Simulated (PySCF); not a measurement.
# BBrH₅N: core binding energies at several levels of theory, part 2 of 2

PySCF 2.14.0. Atoms count from 0. The steps go on from the part before.

## Step 7: Core-electron binding energies: HF, X2C

The job: settings as JSON, then the geometry in Å.

```
{"job": {"kind": "xps", "xc": "HF"}, "charge": 0, "multiplicity": 1}
N     -0.805682     0.151960     0.037829
B      0.721755    -0.352370    -0.120389
Br     1.809245     1.252916     0.457378
H     -0.991468     0.419585     1.007142
H     -1.471784    -0.573301    -0.236594
H     -0.965112     0.980312    -0.540063
H      0.867096    -1.285518     0.643676
H      0.891048    -0.602955    -1.296732
```

With the program's defaults for keys left out, this is: delta-SCF UKS HF, pcX-2 on the ionised atom, pcseg-1 elsewhere, spin-free X2C.

Output:

```text
ground state, core basis on atom 0 (N), 111 functions
  cycle   1  E = -2678.97329898  |g| = 3.85e-01
  cycle   2  E = -2679.02247860  |g| = 1.65e-01
  cycle   3  E = -2679.02881303  |g| = 4.44e-02
  cycle   4  E = -2679.02949323  |g| = 9.26e-03
  cycle   5  E = -2679.02953326  |g| = 2.66e-03
  cycle   6  E = -2679.02953726  |g| = 7.07e-04
  cycle   7  E = -2679.02953762  |g| = 2.42e-04
  E(ground) = -2679.02953762 Eh
hole in N 1s of atom 0
  cycle   1  E = -2663.35125703  |g| = 1.83e+00
  cycle   2  E = -2663.77495480  |g| = 9.59e-01
  cycle   3  E = -2664.01518996  |g| = 1.07e-01
  cycle   4  E = -2664.01916451  |g| = 2.18e-02
  cycle   5  E = -2664.01966025  |g| = 1.28e-02
  cycle   6  E = -2664.01991412  |g| = 5.26e-03
  cycle   7  E = -2664.01996314  |g| = 1.36e-03
  cycle   8  E = -2664.01996591  |g| = 2.99e-04
  E(ion) = -2664.01996591 Eh   <S^2> = 0.7765   hole on atom = 1.000   binding energy = 408.431 eV
ground state, core basis on atom 1 (B), 111 functions
  cycle   1  E = -2679.01377043  |g| = 2.79e-02
  cycle   2  E = -2679.01388192  |g| = 7.38e-03
  cycle   3  E = -2679.01389317  |g| = 2.75e-03
  cycle   4  E = -2679.01389498  |g| = 3.42e-04
  E(ground) = -2679.01389498 Eh
hole in B 1s of atom 1
  cycle   1  E = -2671.40688105  |g| = 1.16e+00
  cycle   2  E = -2671.67276688  |g| = 5.72e-01
  cycle   3  E = -2671.81545177  |g| = 1.18e-01
  cycle   4  E = -2671.82331563  |g| = 2.18e-02
  cycle   5  E = -2671.82396161  |g| = 1.40e-02
  cycle   6  E = -2671.82450876  |g| = 8.92e-03
  cycle   7  E = -2671.82485707  |g| = 4.32e-03
  cycle   8  E = -2671.82493234  |g| = 2.04e-03
  cycle   9  E = -2671.82494868  |g| = 1.06e-03
  cycle  10  E = -2671.82495354  |g| = 4.07e-04
  E(ion) = -2671.82495354 Eh   <S^2> = 0.8107   hole on atom = 1.000   binding energy = 195.621 eV
```

Run time: 7.2 s. Hardware: 1 thread of Arm Neoverse N1, shared host; peak memory 0.43 GiB.

The holes in one table. −ε is the ground-state orbital energy:

```
     hole  stands for                       environment  ΔSCF (eV)  −ε (eV)   ⟨S²⟩
N1s on N0          N0  donor nitrogen of a Lewis adduct     408.43    426.6  0.776
B1s on B1          B1        boron bonded to Br, N, 2 H     195.62    207.0  0.811
```

## Step 8: X-ray photoelectron lines: SCAN, X2C

Settings changed since step 7:

```diff
@@ -1,2 +1,2 @@
-{"job": {"kind": "xps", "xc": "HF"}, "charge": 0, "multiplicity": 1}
+{"job": {"kind": "xps", "basis": "pcX-1"}, "charge": 0, "multiplicity": 1}
 N     -0.805682     0.151960     0.037829
```

Method: delta-SCF UKS SCAN, pcX-1 on the ionised atom, pcseg-1 elsewhere, spin-free X2C.

Output:

```text
ground state, core basis on atom 0 (N), 90 functions
  cycle   1  E = -2681.24381688  |g| = 3.02e-01
  cycle   2  E = -2681.25790101  |g| = 2.56e-01
  cycle   3  E = -2681.27575224  |g| = 4.60e-02
  cycle   4  E = -2681.27618190  |g| = 2.17e-02
  cycle   5  E = -2681.27629865  |g| = 2.45e-03
  cycle   6  E = -2681.27629766  |g| = 5.26e-04
  cycle   7  E = -2681.27629890  |g| = 2.16e-04
  E(ground) = -2681.42332482 Eh
hole in N 1s of atom 0
  cycle   1  E = -2665.58894995  |g| = 1.85e+00
  cycle   2  E = -2660.79619003  |g| = 2.92e+00
  cycle   3  E = -2665.87366326  |g| = 7.47e-01
  cycle   4  E = -2666.23169547  |g| = 2.27e-01
  cycle   5  E = -2666.24853502  |g| = 1.25e-01
  cycle   6  E = -2666.25800584  |g| = 3.67e-02
  cycle   7  E = -2666.25889535  |g| = 4.90e-03
  cycle   8  E = -2666.25891025  |g| = 1.62e-03
  cycle   9  E = -2666.25891060  |g| = 3.76e-04
  E(ion) = -2666.40513503 Eh   <S^2> = 0.7645   hole on atom = 1.000   binding energy = 408.666 eV
ground state, core basis on atom 1 (B), 90 functions
  cycle   1  E = -2681.27389521  |g| = 3.95e-02
  cycle   2  E = -2681.27359003  |g| = 5.04e-02
  cycle   3  E = -2681.27415412  |g| = 5.37e-03
  cycle   4  E = -2681.27415972  |g| = 1.30e-03
  cycle   5  E = -2681.27415714  |g| = 4.33e-04
  E(ground) = -2681.42487046 Eh
hole in B 1s of atom 1
  cycle   1  E = -2673.67579446  |g| = 1.17e+00
  cycle   2  E = -2672.66808233  |g| = 1.71e+00
  cycle   3  E = -2674.00398597  |g| = 3.59e-01
  cycle   4  E = -2674.07416517  |g| = 1.55e-01
  cycle   5  E = -2674.08875559  |g| = 3.76e-02
  cycle   6  E = -2674.08931745  |g| = 1.63e-02
  cycle   7  E = -2674.08945025  |g| = 4.85e-03
  cycle   8  E = -2674.08947937  |g| = 1.76e-03
  cycle   9  E = -2674.08948592  |g| = 5.94e-04
  cycle  10  E = -2674.08948547  |g| = 1.86e-04
  E(ion) = -2674.23845658 Eh   <S^2> = 0.7791   hole on atom = 1.000   binding energy = 195.552 eV
```

Run time: 9.4 s. Hardware: 1 thread of Arm Neoverse N1, shared host; peak memory 0.43 GiB.

Binding energies by hole, beside the orbital energy of the ground state; the difference holds orbital relaxation and, for a density functional, its self-interaction error:

```
     hole  stands for                       environment  ΔSCF (eV)  −ε (eV)   ⟨S²⟩
N1s on N0          N0  donor nitrogen of a Lewis adduct     408.67    388.7  0.765
B1s on B1          B1        boron bonded to Br, N, 2 H     195.55    179.8  0.779
```

## Step 9: X-ray photoelectron lines: SCAN, X2C

Settings changed since step 8:

```diff
@@ -1,2 +1,2 @@
-{"job": {"kind": "xps", "basis": "pcX-1"}, "charge": 0, "multiplicity": 1}
+{"job": {"kind": "xps", "basis": "def2-TZVP"}, "charge": 0, "multiplicity": 1}
 N     -0.805682     0.151960     0.037829
```

With the program's defaults for keys left out, this is: delta-SCF UKS SCAN, def2-TZVP on the ionised atom, pcseg-1 elsewhere, spin-free X2C.

Output:

```text
ground state, core basis on atom 0 (N), 97 functions
  cycle   1  E = -2681.27123309  |g| = 3.15e-01
  cycle   2  E = -2681.28318739  |g| = 2.89e-01
  cycle   3  E = -2681.30490276  |g| = 5.50e-02
  cycle   4  E = -2681.30558002  |g| = 2.02e-02
  cycle   5  E = -2681.30567436  |g| = 2.24e-03
  cycle   6  E = -2681.30568005  |g| = 4.73e-04
  E(ground) = -2681.45313075 Eh
hole in N 1s of atom 0
  cycle   1  E = -2665.61917880  |g| = 1.79e+00
  cycle   2  E = -2660.87440562  |g| = 2.76e+00
  cycle   3  E = -2665.85472182  |g| = 7.76e-01
  cycle   4  E = -2666.25229746  |g| = 2.08e-01
  cycle   5  E = -2666.26455098  |g| = 1.22e-01
  cycle   6  E = -2666.27335566  |g| = 3.76e-02
  cycle   7  E = -2666.27429461  |g| = 4.78e-03
  cycle   8  E = -2666.27430918  |g| = 1.55e-03
  cycle   9  E = -2666.27430872  |g| = 4.07e-04
  E(ion) = -2666.42052855 Eh   <S^2> = 0.7637   hole on atom = 1.000   binding energy = 409.058 eV
ground state, core basis on atom 1 (B), 97 functions
  cycle   1  E = -2681.28959012  |g| = 3.12e-02
  cycle   2  E = -2681.28943115  |g| = 3.46e-02
  cycle   3  E = -2681.28978365  |g| = 6.23e-03
  cycle   4  E = -2681.28979259  |g| = 1.65e-03
  cycle   5  E = -2681.28979524  |g| = 3.95e-04
  E(ground) = -2681.44036812 Eh
hole in B 1s of atom 1
  cycle   1  E = -2673.68898464  |g| = 1.15e+00
  cycle   2  E = -2672.76771605  |g| = 1.57e+00
  cycle   3  E = -2673.98668867  |g| = 3.96e-01
  cycle   4  E = -2674.08032316  |g| = 1.30e-01
  cycle   5  E = -2674.09057889  |g| = 3.50e-02
  cycle   6  E = -2674.09112730  |g| = 1.54e-02
  cycle   7  E = -2674.09124946  |g| = 4.11e-03
  cycle   8  E = -2674.09127982  |g| = 1.77e-03
  cycle   9  E = -2674.09128541  |g| = 7.15e-04
  cycle  10  E = -2674.09128766  |g| = 2.41e-04
  E(ion) = -2674.24085608 Eh   <S^2> = 0.7756   hole on atom = 1.000   binding energy = 195.909 eV
```

It took 11 s on 1 thread of Arm Neoverse N1, shared host; peak memory 0.43 GiB.

Binding energies by hole, beside the orbital energy of the ground state; the difference holds orbital relaxation and, for a density functional, its self-interaction error:

```
     hole  stands for                       environment  ΔSCF (eV)  −ε (eV)   ⟨S²⟩
N1s on N0          N0  donor nitrogen of a Lewis adduct     409.06    388.7  0.764
B1s on B1          B1        boron bonded to Br, N, 2 H     195.91    179.9  0.776
```

## Step 10: Core-electron binding energies: SCAN, non-relativistic

Settings changed since step 9:

```diff
@@ -1,2 +1,2 @@
-{"job": {"kind": "xps", "basis": "def2-TZVP"}, "charge": 0, "multiplicity": 1}
+{"job": {"kind": "xps", "x2c": false}, "charge": 0, "multiplicity": 1}
 N     -0.805682     0.151960     0.037829
```

Method: delta-SCF UKS SCAN, pcX-2 on the ionised atom, pcseg-1 elsewhere, non-relativistic.

Output:

```text
ground state, core basis on atom 0 (N), 111 functions
  cycle   1  E = -2656.44408808  |g| = 2.94e-01
  cycle   2  E = -2656.45340421  |g| = 2.74e-01
  cycle   3  E = -2656.47226298  |g| = 6.43e-02
  cycle   4  E = -2656.47324284  |g| = 2.26e-02
  cycle   5  E = -2656.47337375  |g| = 2.69e-03
  cycle   6  E = -2656.47337570  |g| = 1.01e-03
  cycle   7  E = -2656.47337743  |g| = 3.81e-04
  E(ground) = -2656.61829649 Eh
hole in N 1s of atom 0
  cycle   1  E = -2640.79193595  |g| = 1.85e+00
  cycle   2  E = -2636.03509222  |g| = 2.95e+00
  cycle   3  E = -2641.08596854  |g| = 7.41e-01
  cycle   4  E = -2641.43719798  |g| = 2.35e-01
  cycle   5  E = -2641.45594829  |g| = 1.23e-01
  cycle   6  E = -2641.46477866  |g| = 3.81e-02
  cycle   7  E = -2641.46573385  |g| = 5.10e-03
  cycle   8  E = -2641.46574794  |g| = 1.71e-03
  cycle   9  E = -2641.46574577  |g| = 4.12e-04
  E(ion) = -2641.60977329 Eh   <S^2> = 0.7650   hole on atom = 1.000   binding energy = 408.403 eV
ground state, core basis on atom 1 (B), 111 functions
  cycle   1  E = -2656.45508977  |g| = 4.10e-02
  cycle   2  E = -2656.45495914  |g| = 3.21e-02
  cycle   3  E = -2656.45521507  |g| = 1.26e-02
  cycle   4  E = -2656.45526491  |g| = 2.33e-03
  cycle   5  E = -2656.45526863  |g| = 5.18e-04
  cycle   6  E = -2656.45526620  |g| = 1.02e-04
  E(ground) = -2656.60412356 Eh
hole in B 1s of atom 1
  cycle   1  E = -2648.85558991  |g| = 1.17e+00
  cycle   2  E = -2647.81705797  |g| = 1.75e+00
  cycle   3  E = -2649.19014362  |g| = 3.55e-01
  cycle   4  E = -2649.25584683  |g| = 1.59e-01
  cycle   5  E = -2649.27105999  |g| = 3.70e-02
  cycle   6  E = -2649.27157803  |g| = 1.75e-02
  cycle   7  E = -2649.27172682  |g| = 4.94e-03
  cycle   8  E = -2649.27175238  |g| = 1.84e-03
  cycle   9  E = -2649.27175724  |g| = 7.31e-04
  cycle  10  E = -2649.27175937  |g| = 2.67e-04
  E(ion) = -2649.41907279 Eh   <S^2> = 0.7797   hole on atom = 1.000   binding energy = 195.515 eV
```

Wall time 11 s (1 thread of Arm Neoverse N1, shared host); peak memory 0.43 GiB.

The holes in one table. −ε is the ground-state orbital energy:

```
     hole  stands for                       environment  ΔSCF (eV)  −ε (eV)   ⟨S²⟩
N1s on N0          N0  donor nitrogen of a Lewis adduct     408.40    388.6  0.765
B1s on B1          B1        boron bonded to Br, N, 2 H     195.52    179.9  0.780
```

## Step 11: Outcome

What follows sums up all 2 parts.

| quantity | value |
| --- | --- |
| point group | Cs |
| rotational constants (main isotopes) | 25.21, 3.57, 3.27 GHz |
| N1s binding energies, SCAN/pcX-2 | N0 408.61 eV |
| B1s binding energies, SCAN/pcX-2 | B1 195.56 eV |
| N1s binding energies, B3LYP/pcX-2 | N0 408.51 eV |
| B1s binding energies, B3LYP/pcX-2 | B1 195.77 eV |
| N1s binding energies, PBE0/pcX-2 | N0 408.05 eV |
| B1s binding energies, PBE0/pcX-2 | B1 195.13 eV |
| N1s binding energies, PBE/pcX-2 | N0 407.61 eV |
| B1s binding energies, PBE/pcX-2 | B1 194.70 eV |
| N1s binding energies, HF/pcX-2 | N0 408.43 eV |
| B1s binding energies, HF/pcX-2 | B1 195.62 eV |
| N1s binding energies, SCAN/pcX-1 | N0 408.67 eV |
| B1s binding energies, SCAN/pcX-1 | B1 195.55 eV |
| N1s binding energies, SCAN/def2-TZVP | N0 409.06 eV |
| B1s binding energies, SCAN/def2-TZVP | B1 195.91 eV |
| N1s binding energies, SCAN/pcX-2, non-relativistic | N0 408.40 eV |
| B1s binding energies, SCAN/pcX-2, non-relativistic | B1 195.52 eV |

In words: Single values in the summary come from the first run of each kind that ended normally (SCAN/pcX-2), which need not be the best level. Relaxing lowered the energy by 0.062 eV in 8 steps; the close pair that moved most is B1–Br2, from 1.978 to 2.023 Å.
